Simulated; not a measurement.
# TiAlF5: one candidate of a structure search, part 3 of 3

The task: take a trial cell of TiAlF5 to zero force and stress.

DFT PBE, scalar-relativistic, plane waves, PAW.

### 4 Full relaxation

The end of the coarse run is made exact in the group found at a tolerance of 0.06 Å and reduced to its primitive cell.

input.yaml reads:

```yaml
crystal:
  lattice:
    - [6.5986050141, 0.0, 0.0]
    - [-3.2993025071, 5.7145595718, 0.0]
    - [0.0, 0.0, 5.4121353332]
  atoms:
    - { symbol: Ti, position: [0.0, 0.0, 0.5], spin: 2.05 }
    - { symbol: Al, position: [0.0, 0.0, 0.0] }
    - { symbol: F, position: [0.5, 0.0, 0.0] }
    - { symbol: F, position: [0.0, 0.5, 0.0] }
    - { symbol: F, position: [0.5, 0.5, 0.0] }
    - { symbol: F, position: [0.3333333333, 0.6666666667, 0.0] }
    - { symbol: F, position: [0.6666666667, 0.3333333333, 0.0] }
basis:
  ecutwfc: 420
kpoints:
  mp_grid: { grid: [6, 6, 8] }
hamiltonian:
  xc: pbe
scf:
  occupations: { method: gaussian, width: 0.1 }
output:
  forces: true
  stress: true
  eigenvalues: true
  populations: true
magnetization:
  spin_polarized: true
relax:
  adjacent_minimum: "off"
  f_tol: 0.01
  max_steps: 80
  cell: { stress_tol: 0.05 }
```

Started as:

```bash
$ dft run input.yaml --threads 1 --pin off --max-ram 2560MiB --backend cpu --events-out ev --progress --plain --runs-dir out
```

Standard output:

```text
Warning: where an SCF of this run starts from atoms to list the orders of its open shells, Ti (site 0, from 0) starts with 2.00 μB on its 3d shell, in the place of the 2.05 μB that the deck gives it: its open shells can hold no more by Hund's first rule. To start from spheres of the given moment, type scf.initial_density.shell_occupations: []
Warning: RAYON_NUM_THREADS=1 ignored (pool sized by the plan → 1); use --threads N
Engine: dft, aarch64-unknown-linux-gnu
Pseudopotentials: kind: paw
Pseudopotential: Ti, paw, valence charge 12, recommended cutoff 420 eV (normal), Ti.paw
Pseudopotential: Al, paw, valence charge 3, recommended cutoff 420 eV (normal), Al.paw
Pseudopotential: F, paw, valence charge 7, recommended cutoff 420 eV (normal), F.paw
Functional definition: PBE
  parameter kappa = 0.804
  parameter beta = 0.06672455060314922
  exchange = pbe_x(kappa = kappa, mu = beta*pi^2/3)
  correlation = pbe_c(beta = beta)
Crystal: 7 atoms, lattice volume = 204.081 Å³
Basis set: ecut = 420 eV, 3967 PW (Γ), exchange–correlation on 90×90×80 points (8 copies of the dense FFT grid, shifted against one another)
Bands: 34, of which v1, the nominal top of the filled ones, is band 25 counted from 1 (24 counted from 0)
Symmetry: 24 space group operations
Space group: P6/mmm (ITA 191), of the structure as read, at distance tolerance 5.9e-5 Å
Magnetic group: BNS 191.233 (UNI 1463), of the structure as read, at distance tolerance 5.9e-5 Å
k-points: 35 of 288
Non-local potential: Ti, projectors of the file, l = 0: 3, l = 1: 2, l = 2: 3, l = 3: 1
Non-local potential: Al, projectors of the file, l = 0: 2, l = 1: 2, l = 2: 1
Non-local potential: F, projectors of the file, l = 0: 2, l = 1: 2, l = 2: 1
PAW form: soft (Blöchl's): semilocal exchange-correlation on the pseudo side does not see the compensation charge
PAW one-centre angular grid: Ti, 590 points (default); XC on 64 Gauss nodes
PAW one-centre angular grid: Al, 110 points (default); XC on 64 Gauss nodes
PAW one-centre angular grid: F, 110 points (default); XC on 64 Gauss nodes
Starting moments: Σ|m| = 2.05 μB on 1 of 7 sites
Initial wavefunctions: pseudopotential atomic-orbital guess
Functional: x = pbe(κ = 0.804, μ = 0.2195149727645171), c = pbe(β = 0.06672455060314922)
SCF iter   1: F=—  HF=-7084.040493 eV  |F-HF|=—  |Δ(HF+E_count)|=         —  Δρ=1.88e-1 (↑1.88e-1 ↓1.71e-1)  dr2=5.29e2  dr2_m=8.90e-1  M=2.717 μB ∫|m|=2.808 μB  β_m=0.30  ethr=3.10e-3  ⟨swp⟩=7.7  Hψ=12110  notcnv=0
Mixer restart at iter 1: flushing history
preconditioner: auto → none  [metal: Δε(μ)=0.007 eV  Ē_g=4.226 eV  σ=0.100 eV  W_gap=0.04  n_scr=26 (ndim 8)  ℏωp=15.1 eV  f_vac=0.289  D(μ)=9.29/eV (n_scr^D=70)  sad-step TF]
SCF iter   2: F=—  HF=-7069.069972 eV  |F-HF|=—  |Δ(HF+E_count)|=    1.50e1  Δρ=7.51e-2 (↑7.51e-2 ↓7.23e-2)  dr2=2.78e1  dr2_m=2.53e-1  M=2.797 μB ∫|m|=2.806 μB  β_m=0.29  ethr=3.10e-3  ⟨swp⟩=4.0  Hψ=7475  notcnv=0  defer=91
SCF iter   3: F=—  HF=-7062.743690 eV  |F-HF|=—  |Δ(HF+E_count)|=    6.33e0  Δρ=5.59e-2 (↑5.59e-2 ↓4.51e-2)  dr2=1.79e1  dr2_m=3.95e-1  M=2.106 μB ∫|m|=2.108 μB  β_m=0.26  ethr=3.10e-3  ⟨swp⟩=3.7  Hψ=5541  notcnv=0  defer=106
SCF iter   4: F=—  HF=-7062.520229 eV  |F-HF|=—  |Δ(HF+E_count)|=   2.23e-1  Δρ=2.69e-2 (↑2.69e-2 ↓2.18e-2)  dr2=2.74e0  dr2_m=1.38e-1  M=2.503 μB ∫|m|=2.527 μB  β_m=0.29  ethr=3.10e-3  ⟨swp⟩=3.2  Hψ=5427  notcnv=0  defer=71
SCF iter   5: F=—  HF=-7062.649419 eV  |F-HF|=—  |Δ(HF+E_count)|=   1.29e-1  Δρ=1.18e-2 (↑1.18e-2 ↓8.78e-3)  dr2=4.69e-1  dr2_m=5.38e-2  M=2.512 μB ∫|m|=2.559 μB  β_m=0.44  ethr=3.10e-3  ⟨swp⟩=2.2  Hψ=5150  notcnv=0  defer=97
SCF iter   6: F=—  HF=-7062.780746 eV  |F-HF|=—  |Δ(HF+E_count)|=   1.31e-1  Δρ=6.09e-3 (↑6.09e-3 ↓4.81e-3)  dr2=1.09e-1  dr2_m=1.09e-2  M=2.371 μB ∫|m|=2.454 μB  β_m=0.48  ethr=9.37e-4  ⟨swp⟩=2.4  Hψ=3475  notcnv=0  defer=101
SCF iter   7: F=—  HF=-7062.805816 eV  |F-HF|=—  |Δ(HF+E_count)|=         —  Δρ=3.86e-3 (↑2.97e-3 ↓3.86e-3)  dr2=7.78e-2  dr2_m=1.39e-3  M=2.440 μB ∫|m|=2.584 μB  β_m=0.48  ethr=2.18e-4  ⟨swp⟩=2.4  Hψ=5056  notcnv=0  defer=109
Mixer restart at iter 7: flushing history
SCF iter   8: F=—  HF=-7062.835703 eV  |F-HF|=—  |Δ(HF+E_count)|=         —  Δρ=7.38e-3 (↑7.38e-3 ↓6.84e-3)  dr2=6.28e-1  dr2_m=4.53e-3  M=2.466 μB ∫|m|=2.562 μB  β_m=0.48  ethr=1.56e-4  ⟨swp⟩=2.2  Hψ=4278  notcnv=0  defer=109
Mixer restart at iter 8: flushing history
SCF iter   9: F=—  HF=-7063.218100 eV  |F-HF|=—  |Δ(HF+E_count)|=   3.82e-1  Δρ=2.88e-2 (↑2.88e-2 ↓1.96e-2)  dr2=6.51e0  dr2_m=1.96e-1  M=1.893 μB ∫|m|=2.015 μB  β_m=0.25  ethr=1.56e-4  ⟨swp⟩=3.0  Hψ=5672  notcnv=0  defer=109  recentre
SCF iter  10: F=—  HF=-7062.795192 eV  |F-HF|=—  |Δ(HF+E_count)|=   4.23e-1  Δρ=1.10e-3 (↑1.10e-3 ↓8.21e-4)  dr2=4.02e-3  dr2_m=1.05e-3  M=2.335 μB ∫|m|=2.521 μB  β_m=0.25  ethr=1.56e-4  ⟨swp⟩=3.0  Hψ=5456  notcnv=0  defer=77
SCF iter  11: F=—  HF=-7062.795644 eV  |F-HF|=—  |Δ(HF+E_count)|=   4.51e-4  Δρ=1.23e-3 (↑6.48e-4 ↓1.23e-3)  dr2=1.68e-3  dr2_m=1.27e-3  M=2.318 μB ∫|m|=2.528 μB  β_m=0.63  ethr=8.05e-6  ⟨swp⟩=1.2  Hψ=2890  notcnv=0  defer=77
SCF iter  12: F=—  HF=-7062.797231 eV  |F-HF|=—  |Δ(HF+E_count)|=   1.59e-3  Δρ=1.45e-3 (↑1.45e-3 ↓1.07e-3)  dr2=5.88e-3  dr2_m=1.77e-3  M=2.252 μB ∫|m|=2.546 μB  β_m=0.63  ethr=3.35e-6  ⟨swp⟩=2.0  Hψ=3633  notcnv=0  defer=77  recentre
SCF iter  13: F=—  HF=-7062.796994 eV  |F-HF|=—  |Δ(HF+E_count)|=   2.37e-4  Δρ=1.07e-3 (↑1.04e-3 ↓1.07e-3)  dr2=2.90e-4  dr2_m=2.02e-3  M=2.235 μB ∫|m|=2.592 μB  β_m=0.52  ethr=3.35e-6  ⟨swp⟩=2.0  Hψ=3653  notcnv=0  defer=77
SCF iter  14: F=-7062.798785 eV  HF=-7062.798453 eV  |F-HF|=3.32e-4  |Δ(HF+E_count)|=   1.46e-3  Δρ=1.30e-3 (↑1.00e-3 ↓1.30e-3)  dr2=4.66e-4  dr2_m=2.42e-3  M=2.166 μB ∫|m|=2.658 μB  β_m=0.35  ethr=5.80e-7  ⟨swp⟩=2.0  Hψ=3864  notcnv=0  defer=77
SCF iter  15: F=-7062.800313 eV  HF=-7062.799801 eV  |F-HF|=5.12e-4  |Δ(HF+E_count)|=   1.35e-3  Δρ=9.91e-4 (↑9.91e-4 ↓9.80e-4)  dr2=5.08e-5  dr2_m=1.81e-3  M=2.108 μB ∫|m|=2.708 μB  β_m=0.31  ethr=5.80e-7  ⟨swp⟩=2.0  Hψ=3810  notcnv=0  defer=77
SCF iter  16: F=-7062.800699 eV  HF=-7062.800969 eV  |F-HF|=2.71e-4  |Δ(HF+E_count)|=   1.17e-3  Δρ=8.47e-4 (↑3.49e-4 ↓8.47e-4)  dr2=5.65e-4  dr2_m=6.26e-4  M=2.068 μB ∫|m|=2.761 μB  β_m=0.62  ethr=1.02e-7  ⟨swp⟩=2.3  Hψ=4193  notcnv=0  defer=77
SCF iter  17: F=-7062.800780 eV  HF=-7062.802336 eV  |F-HF|=1.56e-3  |Δ(HF+E_count)|=         —  Δρ=2.28e-3 (↑2.28e-3 ↓2.06e-3)  dr2=1.73e-4  dr2_m=8.80e-3  M=2.016 μB ∫|m|=2.814 μB  β_m=0.65  ethr=1.02e-7  ⟨swp⟩=3.0  Hψ=5241  notcnv=0  defer=77
Mixer restart at iter 17: flushing history
SCF iter  18: F=—  HF=-7062.801493 eV  |F-HF|=—  |Δ(HF+E_count)|=   8.43e-4  Δρ=1.35e-3 (↑9.22e-4 ↓1.35e-3)  dr2=7.18e-4  dr2_m=2.38e-3  M=2.027 μB ∫|m|=2.791 μB  β_m=0.82  ethr=1.02e-7  ⟨swp⟩=2.8  Hψ=4376  notcnv=0  defer=77
SCF iter  19: F=—  HF=-7062.801885 eV  |F-HF|=—  |Δ(HF+E_count)|=   3.92e-4  Δρ=1.77e-3 (↑1.77e-3 ↓1.37e-3)  dr2=2.47e-2  dr2_m=4.99e-4  M=2.018 μB ∫|m|=2.790 μB  β_m=0.52  ethr=1.02e-7  ⟨swp⟩=3.3  Hψ=5788  notcnv=0  defer=75  recentre
SCF iter  20: F=—  HF=-7062.801269 eV  |F-HF|=—  |Δ(HF+E_count)|=   6.16e-4  Δρ=2.74e-4 (↑2.74e-4 ↓1.41e-4)  dr2=2.19e-4  dr2_m=5.69e-5  M=2.041 μB ∫|m|=2.786 μB  β_m=0.40  ethr=1.02e-7  ⟨swp⟩=3.0  Hψ=5865  notcnv=0  defer=75
SCF iter  21: F=—  HF=-7062.801262 eV  |F-HF|=—  |Δ(HF+E_count)|=   6.95e-6  Δρ=5.82e-5 (↑5.82e-5 ↓4.97e-5)  dr2=1.16e-6  dr2_m=5.09e-6  M=2.037 μB ∫|m|=2.781 μB  β_m=0.67  ethr=1.02e-7  ⟨swp⟩=2.3  Hψ=4111  notcnv=0  defer=75
SCF iter  22: F=—  HF=-7062.801262 eV  |F-HF|=—  |Δ(HF+E_count)|=   3.81e-7  Δρ=2.51e-5 (↑2.30e-5 ↓2.51e-5)  dr2=4.02e-7  dr2_m=1.04e-6  M=2.037 μB ∫|m|=2.780 μB  β_m=0.72  ethr=2.33e-9  ⟨swp⟩=2.0  Hψ=4037  notcnv=0  defer=75
SCF iter  23: F=—  HF=-7062.801263 eV  |F-HF|=—  |Δ(HF+E_count)|=   7.90e-8  Δρ=4.40e-6 (↑4.40e-6 ↓3.69e-6)  dr2=4.82e-8  dr2_m=2.09e-8  M=2.037 μB ∫|m|=2.779 μB  β_m=0.73  ethr=8.05e-10  ⟨swp⟩=2.0  Hψ=3912  notcnv=0  defer=75
SCF iter  24: F=—  HF=-7062.801263 eV  |F-HF|=—  |Δ(HF+E_count)|=   5.99e-9  Δρ=1.20e-6 (↑8.61e-7 ↓1.20e-6)  dr2=1.12e-9  dr2_m=1.74e-9  M=2.037 μB ∫|m|=2.779 μB  β_m=0.82  ethr=9.64e-11  ⟨swp⟩=2.1  Hψ=3965  notcnv=0  defer=75
iter 25 did not close the SCF: its close was put off until two iterations running show no level that it waits for move by more than its bar (scf_convergence_deferred on its scf_iter line)
SCF iter  25: F=-7062.801263 eV  HF=-7062.801263 eV  |F-HF|=6.57e-9  |Δ(HF+E_count)|=   1.81e-9  Δρ=1.28e-6 (↑1.28e-6 ↓9.22e-7)  dr2=7.22e-9  dr2_m=3.19e-10  M=2.037 μB ∫|m|=2.779 μB  β_m=0.60  ethr=2.24e-12  ⟨swp⟩=7.9  Hψ=9782  notcnv=0
iter 26 did not close the SCF: its close was put off until two iterations running show no level that it waits for move by more than its bar (scf_convergence_deferred on its scf_iter line)
SCF iter  26: F=-7062.801263 eV  HF=-7062.801263 eV  |F-HF|=5.54e-10  |Δ(HF+E_count)|=   1.04e-9  Δρ=4.42e-7 (↑4.42e-7 ↓1.84e-7)  dr2=6.96e-10  dr2_m=1.25e-10  M=2.037 μB ∫|m|=2.779 μB  β_m=0.67  ethr=2.24e-12  ⟨swp⟩=1.0  Hψ=6396  notcnv=0
SCF iter  27: F=-7062.801263 eV  HF=-7062.801263 eV  |F-HF|=1.55e-10  |Δ(HF+E_count)|=  2.73e-12  Δρ=2.31e-7 (↑2.31e-7 ↓8.19e-8)  dr2=1.86e-10  dr2_m=3.17e-11  M=2.037 μB ∫|m|=2.779 μB  ethr=1.39e-12  ⟨swp⟩=1.0  Hψ=5040  notcnv=0
at 2 of the mixer's solves, the last at iteration 14, it left a direction of its history that read negative out of its fit and stepped the other way along it
SCF 1 converged in 27 iterations: F = -7062.801263 eV  dr2 = 1.86e-10
relax step   1: F+E_penalty+E_count = -7062.80126251 eV  Δ(F+E_penalty+E_count) = +0.000e0 eV  max|allowed force component| = 9.252e-18 eV/Å  Δτ_max = 0.0000 Å  P = +0.041 GPa  Ω = 204.081 Å³  (27 SCF iters, dr2 threshold 1.00e-7 eV, accepted)
Initial density: handed on by an earlier stage of this run
Starting moments: Σ|m| = 2.05 μB on 1 of 7 sites; this step starts from the density that it was given
Initial wavefunctions: pseudopotential atomic-orbital guess (no wavefunctions were taken with the density)
iter 1 solved again at ethr=4.32e-8 eV; its pass at ethr=3.10e-3 eV (dr2=2.16e-5 eV) is discarded
SCF iter   1: F=—  HF=-7062.801354 eV  |F-HF|=—  |Δ(HF+E_count)|=         —  Δρ=1.78e-7 (↑1.78e-7 ↓1.24e-7)  dr2=1.60e-10  dr2_m=6.94e-12  M=2.037 μB ∫|m|=2.779 μB  β_m=0.65  ethr=4.32e-8  ⟨swp⟩=3.6  Hψ=17299  notcnv=0
eigensolver tolerance schedule: the retry pair's looser diagonalisation over-reported the residual by 134640.48 of it (diagonalisation noise at an unbounded share of the residual, at the tolerance the schedule requests for it); recorded, not acted on — ethr = c·dr2/N_el stays at c = 1.0e-1
preconditioner: auto → none  [metal: Δε(μ)=0.077 eV  Ē_g=4.513 eV  σ=0.100 eV  W_gap=0.41  n_scr=20 (ndim 8)  ℏωp=14.7 eV  f_vac=0.370  D(μ)=9.58/eV (n_scr^D=82)]
SCF iter   2: F=—  HF=-7062.801263 eV  |F-HF|=—  |Δ(HF+E_count)|=   9.14e-5  Δρ=4.15e-7 (↑3.03e-7 ↓4.15e-7)  dr2=1.01e-9  dr2_m=2.15e-11  M=2.037 μB ∫|m|=2.779 μB  β_m=0.30  ethr=1.00e-12  ⟨swp⟩=3.5  Hψ=5571  notcnv=0
SCF iter   3: F=—  HF=-7062.801263 eV  |F-HF|=—  |Δ(HF+E_count)|=  1.50e-10  Δρ=7.21e-8 (↑7.21e-8 ↓5.51e-8)  dr2=2.23e-11  dr2_m=2.43e-12  M=2.037 μB ∫|m|=2.779 μB  β_m=0.26  ethr=1.00e-12  ⟨swp⟩=2.8  Hψ=3702  notcnv=0
SCF iter   4: F=-7062.801263 eV  HF=-7062.801263 eV  |F-HF|=7.28e-12  |Δ(HF+E_count)|=  3.64e-12  Δρ=1.03e-7 (↑1.03e-7 ↓5.89e-8)  dr2=2.52e-11  dr2_m=7.09e-12  M=2.037 μB ∫|m|=2.779 μB  ethr=1.00e-12  ⟨swp⟩=3.3  Hψ=7485  notcnv=0
SCF 2 converged in 4 iterations: F = -7062.801263 eV  dr2 = 2.52e-11
relax step   2: F+E_penalty+E_count = -7062.80126251 eV  Δ(F+E_penalty+E_count) = -1.455e-10 eV  max|allowed force component| = 2.181e-17 eV/Å  Δτ_max = 0.0000 Å  P = +0.041 GPa  Ω = 204.081 Å³  stress off target by 4.69e-2 GPa  SCF on the basis re-selected at this cell (its energy is not comparable with the rows above)  (4 SCF iters)
basis re-selected at this cell: Δ(F+E_penalty+E_count) = -1.455e-10 eV, ΔP = -0.000 GPa vs the last step (what re-selecting the basis moved, of the pressure what is left beyond the Pulay correction that the steps carried, after the strain that the cell walked since its last selection, with what the two solves' SCF thresholds leave and, on support functions, any second-order correction that the steps lacked; it is no measure of the basis error at this ecutwfc). This SCF's stress stands 4.69e-2 GPa from its target on what of the cell is left free (relax.cell.stress_tol is 5.00e-2 GPa) and its largest allowed force component is 2.18e-17 eV/Å (relax.f_tol is 1.00e-2 eV/Å): within both
SCF converged after 4 iterations
Magnetization: 2.0369 μB (26.0185 up, 23.9815 down)
Absolute magnetization: 2.7784 μB (∫|ρ↑−ρ↓|, with the PAW one-centre terms)
Spin contamination: 0.3777 ħ² per cell (⟨S²⟩ above its minimum at these occupations)
Per-site moments (μB) at R_I (Å): [(1.7574884735137268, 1.1162529124725), (0.04113593198321665, 1.1162529124725), (-0.06405299492393864, 0.7857519411190603), (-0.06405299492393877, 0.7857519411190605), (-0.0640529949239387, 0.785751941119061), (-0.08074157033554812, 0.7857519411190603), (-0.08074157033554824, 0.7857519411190608)]
Free energy (F): -7062.801263 eV
Harris-Foulkes:  -7062.801263 eV  (|F-HF|=7.28e-12)
Internal energy: -7062.753354 eV  (E = F + TS)
E sigma→0 (E₀):  -7062.777308 eV
Entropy (-TS):   -0.047909 eV (-6.844 meV/atom)
Fermi energy:    -0.647828 eV
--- Per-component energies (eV) ---
  E_band       = -651.712343
  E_kinetic    = 1299.214416
  E_local      = -6167.569083  (includes V_loc(G=0)·N_el)
  E_nonlocal   = 393.966723
  E_hartree    = 2483.990253
  E_xc         = -523.651537
  E_vxc        = -645.056801  (∫ρ·V_xc dr)
  E_paw        = -2513.217384  (= ΣΔE_a)
  E_vpaw       = -500.258368  (= ΣTr[D̂ρ^β])
  E_aug_tail   = 0.010018  (compensation charges beyond the density's cutoff)
  E_ewald      = -2035.496759
  E_smearing   = -0.047909  (= −TS)
  E_closure    = 0.000000  (closes the sum)
  Σ components = -7062.801263   (vs F -7062.801263, Δ=0.00e0)
--- Forces (eV/Å), atoms counted from 1 ---
  atom   1  Ti     0.00000000     0.00000000     0.00000000
  atom   2  Al     0.00000000    -0.00000000     0.00000000
  atom   3  F      0.00000000     0.00000000     0.00000000
  atom   4  F     -0.00000000     0.00000000     0.00000000
  atom   5  F     -0.00000000     0.00000000     0.00000000
  atom   6  F     -0.00000000     0.00000000     0.00000000
  atom   7  F      0.00000000    -0.00000000     0.00000000
  max |Σ_I F_I| component: 9.25e-18 eV/Å
--- Stress (GPa, compression-positive) ---
        0.037883       0.000000      -0.000000
        0.000000       0.037883      -0.000000
       -0.000000      -0.000000       0.046914
  P = ⅓ Tr σ = 0.0409 GPa (0.409 kbar)
--- Band table (eV; the first three rows and the last of 70) ---
  k-point 0 ↑: bands = ["-58.6151", "-35.1114", "-35.1114", "-34.5683", "-23.6604", "-22.4700", "-21.9733", "-21.9733", "-20.3775", "-6.3702", "-6.3702", "-5.0808", "-4.4427", "-3.4974", "-3.4974", "-3.3719", "-3.3282", "-3.3282", "-3.0525", "-3.0525", "-3.0479", "-2.8074", "-1.9355", "-1.0331", "-1.0331", "-0.5940", "-0.5940", "-0.0254", "0.1126", "0.1987", "0.1987", "1.6593", "1.6593", "2.6526"]
  k-point 1 ↑: bands = ["-58.6151", "-35.1114", "-35.1114", "-34.5684", "-23.6604", "-22.4699", "-21.9733", "-21.9733", "-20.3775", "-6.3701", "-6.3701", "-4.9993", "-4.4481", "-3.4996", "-3.4996", "-3.3744", "-3.3280", "-3.3280", "-3.0562", "-3.0562", "-3.0477", "-2.8070", "-1.9410", "-1.0553", "-1.0553", "-0.5911", "-0.5911", "-0.4007", "0.0003", "0.1994", "0.1994", "1.7774", "1.7774", "3.2721"]
  k-point 2 ↑: bands = ["-58.6151", "-35.1114", "-35.1114", "-34.5687", "-23.6603", "-22.4699", "-21.9733", "-21.9733", "-20.3775", "-6.3699", "-6.3699", "-4.7732", "-4.4556", "-3.5046", "-3.5046", "-3.3798", "-3.3271", "-3.3271", "-3.0644", "-3.0644", "-3.0474", "-2.8062", "-1.9672", "-1.2639", "-1.1052", "-1.1052", "-0.5840", "-0.5840", "0.0384", "0.2005", "0.2005", "2.1119", "2.1119", "4.4604"]
  k-point 34 ↓: bands = ["-56.9089", "-33.5453", "-33.5453", "-32.5768", "-23.4235", "-23.4235", "-22.1025", "-21.1108", "-21.1108", "-6.4490", "-5.5752", "-5.5752", "-4.8641", "-4.1827", "-4.1827", "-3.4689", "-3.3138", "-3.3138", "-3.1519", "-2.3761", "-2.3761", "-2.3750", "-1.7303", "-1.0429", "-1.0429", "-0.2062", "0.5162", "0.5162", "0.6813", "0.6813", "0.9462", "3.5843", "3.5843", "3.6706"]
--- Relaxed structure (1 steps of the walk, 1 accepted, 1 SCFs on fresh bases) ---
  F+E_penalty+E_count = -7062.80126251 eV   max|allowed force component| = 2.181e-17 eV/Å   (the final SCF, on the basis selected at the relaxed cell)
  cell:  # Å, volume = 204.0815 Å³
    - [6.598605014128883, 2.886747938022909e-11, 0.0]
    - [-3.2993025070894415, 5.714559571760553, 0.0]
    - [0.0, 0.0, 5.4121353332]
  atoms:
    - { symbol: Ti, position: [0.0, 0.0, 0.5] }
    - { symbol: Al, position: [0.0, 0.0, 0.0] }
    - { symbol: F, position: [0.5, 0.0, 0.0] }
    - { symbol: F, position: [5.551115123125783e-17, 0.5000000000000001, 0.0] }
    - { symbol: F, position: [0.5, 0.5000000000000001, 0.0] }
    - { symbol: F, position: [0.3333333333333333, 0.6666666666666669, 0.0] }
    - { symbol: F, position: [0.6666666666666667, 0.33333333333333337, 0.0] }
--- Löwdin populations: 7 sites ---
  site symbol       q [e]    m [muB]
     0     Ti     10.9931     2.2417
     1     Al      2.6889     0.1323
     2      F      7.2980    -0.0657
     3      F      7.2980    -0.0657
     4      F      7.2980    -0.0657
     5      F      7.1474    -0.0824
     6      F      7.1474    -0.0824
  spilling = 0.002584 (of n_electrons = 50.000000)
```

It took 99 s on 1 thread of Arm Neoverse V2, shared host; peak memory 0.69 GiB.

Step by step:

| step | E - E(step 1) (eV/cell) | largest force component (eV/Å) | pressure (GPa) | volume (Å³) |
| --- | --- | --- | --- | --- |
| 1 | 0.0000 | 0.0000 | 0.04 | 204.08 |
| 2 | 0.0000 | 0.0000 | 0.04 | 204.08 |

Step 1 is the start. Step 2 repeats the geometry before it on a plane-wave basis chosen anew for that cell, so its energy need not be comparable with the rows above.

|  | before | after | change |
| --- | --- | --- | --- |
| a (Å) | 6.599 | 6.599 | 0.0 % |
| b (Å) | 6.599 | 6.599 | 0.0 % |
| c (Å) | 5.412 | 5.412 | 0.0 % |
| volume (Å³/atom) | 29.15 | 29.15 | 0.0 % |
| shortest distance (Å) | 1.905 | 1.905 | 0.0 % |
| space group (0.01 Å) | P6/mmm | P6/mmm | same |

The run keeps the 24 symmetry operations of the start, so it could not have lowered the symmetry.

Site by site:

| atom | moment in the atom's sphere (μB) | Löwdin electrons |
| --- | --- | --- |
| Ti1 | 1.76 | 10.99 |
| Al2 | 0.04 | 2.69 |
| F3 | -0.06 | 7.30 |
| F4 | -0.06 | 7.30 |
| F5 | -0.06 | 7.30 |
| F6 | -0.08 | 7.15 |
| F7 | -0.08 | 7.15 |

### 5 Summary of results

This closing draws on all 3 parts. Changes of volume or cell count from the first structure of part 1.

```
                                                              quantity                                                                       value
                                symmetry at the end (tolerance 0.05 Å)                                                space group P6/mmm (No. 191)
                                                     conventional cell  a = 6.599 Å, b = 6.599 Å, c = 5.412 Å, α = 90.00°, β = 90.00°, γ = 120.00°
                                                                volume                                                               29.15 Å³/atom
energy over the elements (uncorrected; H, N, O, F and Cl as molecules)                                                               +0.34 eV/atom
                                                       gap on the mesh                                                                none (metal)
                                                          total moment                                                                2.04 μB/cell
```

In words: The space group P6/mmm (No. 191) is kept, and the volume per atom grows by 121.2 % from the first guess. With a positive formation energy it can't be a ground state. No finished test with a distortion of lower symmetry is shown, so the end may be a saddle point. Other magnetic orders were not searched.
